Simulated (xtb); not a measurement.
# CH4Cl2GeS (SMILES [CH3][Ge]([SH])([Cl])[Cl]) at GFN2-xTB

Aim: the energy change on altering one bond length of CH4Cl2GeS at GFN2-xTB, from 2 runs. 

The results are computed with xtb 6.7.1.

17 further runs of the same task are left out: 17 set aside as unsound or not needed.

## 1. Starting point

CH4Cl2GeS: 9 atoms, total charge 0, spin state singlet. SMILES: `[CH3][Ge]([SH])([Cl])[Cl]`. The coordinates come from a PBE0-D4/def2-TZVP relaxation. This is one conformer, not always the lowest.

Bond lengths: C1–Ge2 1.932 Å, Ge2–S3 2.205 Å, Ge2–Cl4 2.143 Å, Ge2–Cl5 2.151 Å, C1–H6 1.090 Å, C1–H7 1.090 Å, C1–H8 1.090 Å, S3–H9 1.345 Å. Some angles: C1–Ge2–S3 115.9°, C1–Ge2–Cl4 110.0°, C1–Ge2–Cl5 108.3°, S3–Ge2–Cl4 104.6°, S3–Ge2–Cl5 109.8°, Cl4–Ge2–Cl5 108.0°, Ge2–C1–H6 109.1°, Ge2–C1–H7 109.3°, Ge2–C1–H8 109.0°, Ge2–S3–H9 92.7°.

## 2. Energy and gradient at GFN2-xTB

mol.coord

```
$coord
     -2.402597794849     -0.369063512139      0.191429256425  c
      1.021585942973      0.401566801483     -0.812015315752  ge
      4.013022398255     -1.788247831733      1.090560946522  s
      1.521796448161     -0.394007896984     -4.750393532084  cl
      1.651620632923      4.376794677246     -0.245475423589  cl
     -2.769771580864     -2.367070943706     -0.146642747271  h
     -2.638435615203      0.055746920676      2.193594085466  h
     -3.700272724630      0.784236341720     -0.916517170443  h
      3.470293055263     -0.787070930907      3.362767638772  h
$end
```

On the command line:

```bash
$ xtb mol.coord --grad -c 0 > out.txt 2> xtb.err
```

What it wrote:

```text
* xtb version 6.7.1
[...]
          :  # basis functions                  48          :
[...]
          :  # electrons                        32          :
[...]
          :  Hamiltonian                  GFN2-xTB          :
[...]
          :  net charge                          0          :
          :  unpaired electrons                  0          :
[...]
   *** convergence criteria satisfied after 15 iterations ***
[...]
         ::                     SUMMARY                     ::
         :::::::::::::::::::::::::::::::::::::::::::::::::::::
         :: total energy             -18.580769412410 Eh    ::
         :: gradient norm              0.034953298550 Eh/a0 ::
         :: HOMO-LUMO gap              4.399381182946 eV    ::
         ::.................................................::
         :: SCC energy               -18.657876347223 Eh    ::
         :: -> isotropic ES            0.002290084389 Eh    ::
         :: -> anisotropic ES         -0.000258226410 Eh    ::
         :: -> anisotropic XC          0.005105635019 Eh    ::
         :: -> dispersion             -0.008249077092 Eh    ::
         :: repulsion energy           0.077106934813 Eh    ::
         :: add. restraining           0.000000000000 Eh    ::
         :: total charge               0.000000000000 e     ::
         :::::::::::::::::::::::::::::::::::::::::::::::::::::
[...]
        16        2.0000           -0.4032676             -10.9735 (HOMO)
        17                         -0.2415934              -6.5741 (LUMO)
[...]
     #   Z          covCN         q      C6AA      α(0)
     1   6 c        3.666    -0.147    23.628     6.971
     2  32 ge       3.411     0.318   171.366    23.817
     3  16 s        1.813    -0.245   151.571    20.722
     4  17 cl       0.816    -0.165   104.238    15.619
     5  17 cl       0.815    -0.174   104.510    15.639
     6   1 h        0.925     0.081     1.967     2.193
     7   1 h        0.925     0.077     2.014     2.219
     8   1 h        0.925     0.079     1.986     2.204
     9   1 h        0.922     0.177     1.226     1.731
[...]
     #   Z sym  total        # sym  WBO       # sym  WBO       # sym  WBO
 ---------------------------------------------------------------------------
     1   6 c    3.993 --     6 h    0.960     7 h    0.960     8 h    0.959
                             2 ge   0.814     3 s    0.125
     2  32 ge   4.043 --     4 cl   1.098     5 cl   1.063     3 s    0.948
                             1 c    0.814
     3  16 s    2.168 --     2 ge   0.948     9 h    0.925     1 c    0.125
     4  17 cl   1.332 --     2 ge   1.098
     5  17 cl   1.319 --     2 ge   1.063
     6   1 h    0.993 --     1 c    0.960
     7   1 h    0.994 --     1 c    0.960
     8   1 h    0.994 --     1 c    0.959
     9   1 h    0.969 --     3 s    0.925
 ---------------------------------------------------------------------------
[...]
molecular dipole:
                 x           y           z       tot (Debye)
 q only:       -0.954      -0.340       0.952
   full:       -1.165      -0.095       0.778       3.569
molecular quadrupole (traceless):
[...]
          | TOTAL ENERGY              -18.580769412410 Eh   |
          | GRADIENT NORM               0.034953298550 Eh/α |
          | HOMO-LUMO GAP               4.399381182946 eV   |
           -------------------------------------------------
[...]
```

Standard error:

```text
normal termination of xtb
```

Wall time 0.033 s (1 thread of Intel Xeon 6975P-C (Granite Rapids), shared host).

## 3. The distorted shape, same level

mol.xyz

```xyz
9

C     -1.54320    -0.25647     0.18095
Ge     0.54060     0.21250    -0.42970
S      2.12360    -0.94630     0.57710
Cl     0.80530    -0.20850    -2.51380
Cl     0.87400     2.31610    -0.12990
H     -1.73750    -1.31377     0.00205
H     -1.66800    -0.03167     1.24045
H     -2.22990     0.35383    -0.40535
H      1.83640    -0.41650     1.77950
```

On the command line:

```bash
$ xtb mol.xyz -c 0 --grad --gfn 2 > xtb.out
```

What it wrote, cut to the lines that bear on the results:

```text
* xtb version 6.7.1
[...]
          :  # basis functions                  48          :
[...]
          :  # electrons                        32          :
[...]
          :  Hamiltonian                  GFN2-xTB          :
[...]
          :  net charge                          0          :
          :  unpaired electrons                  0          :
[...]
   *** convergence criteria satisfied after 14 iterations ***
[...]
         ::                     SUMMARY                     ::
         :::::::::::::::::::::::::::::::::::::::::::::::::::::
         :: total energy             -18.574928247766 Eh    ::
         :: gradient norm              0.042446406540 Eh/a0 ::
         :: HOMO-LUMO gap              3.626547688792 eV    ::
         ::.................................................::
         :: SCC energy               -18.644202149757 Eh    ::
         :: -> isotropic ES           -0.000789229933 Eh    ::
         :: -> anisotropic ES          0.000304979113 Eh    ::
         :: -> anisotropic XC          0.005442581095 Eh    ::
         :: -> dispersion             -0.008142727014 Eh    ::
         :: repulsion energy           0.069273901991 Eh    ::
         :: add. restraining           0.000000000000 Eh    ::
         :: total charge              -0.000000000000 e     ::
         :::::::::::::::::::::::::::::::::::::::::::::::::::::
[...]
        16        2.0000           -0.4043552             -11.0031 (HOMO)
        17                         -0.2710820              -7.3765 (LUMO)
[...]
molecular dipole:
                 x           y           z       tot (Debye)
 q only:       -0.820      -0.312       0.917
   full:       -0.950      -0.055       0.729       3.046
molecular quadrupole (traceless):
[...]
          | TOTAL ENERGY              -18.574928247766 Eh   |
          | GRADIENT NORM               0.042446406540 Eh/α |
          | HOMO-LUMO GAP               3.626547688792 eV   |
           -------------------------------------------------
[...]
```

Standard error:

```text
normal termination of xtb
```

Run time: 0.038 s. Hardware: 1 thread of Intel Xeon 6975P-C (Granite Rapids), shared host.

## 4. What came out

Level: GFN2-xTB.

| quantity | value |
| --- | --- |
| first shape: total energy | -18.58077 Eh |
| first shape: dipole moment | 3.57 D |
| first shape: HOMO energy | -10.97 eV |
| first shape: LUMO energy | -6.57 eV |
| first shape: HOMO–LUMO gap | 4.40 eV |
| first shape: dispersion energy | -21.66 kJ/mol |
| first shape: largest force on an atom | 1.294 eV/Å |
| first shape: mean polarisability (D4 model) | 91.1 bohr³ |
| distorted shape: total energy | -18.57493 Eh |
| distorted shape: dipole moment | 3.05 D |
| distorted shape: HOMO energy | -11.00 eV |
| distorted shape: LUMO energy | -7.38 eV |
| distorted shape: HOMO–LUMO gap | 3.63 eV |
| distorted shape: dispersion energy | -21.38 kJ/mol |
| distorted shape: largest force on an atom | 1.755 eV/Å |
| distorted shape: mean polarisability (D4 model) | 93.0 bohr³ |
| energy change with the C1–Ge2 bond stretched from 1.932 to 2.221 Å | 0.159 eV |

**Reading.** With the C1–Ge2 bond stretched from 1.932 to 2.221 Å the energy rises by 0.16 eV (15.3 kJ/mol). The first shape isn't relaxed at this level, so the change isn't measured from a minimum. The largest force (first shape) is 1.29 eV/Å: the shape isn't a stationary point for this species at this level. Mulliken charges (distorted shape) run from -0.23 on S3 to +0.32 on Ge2.
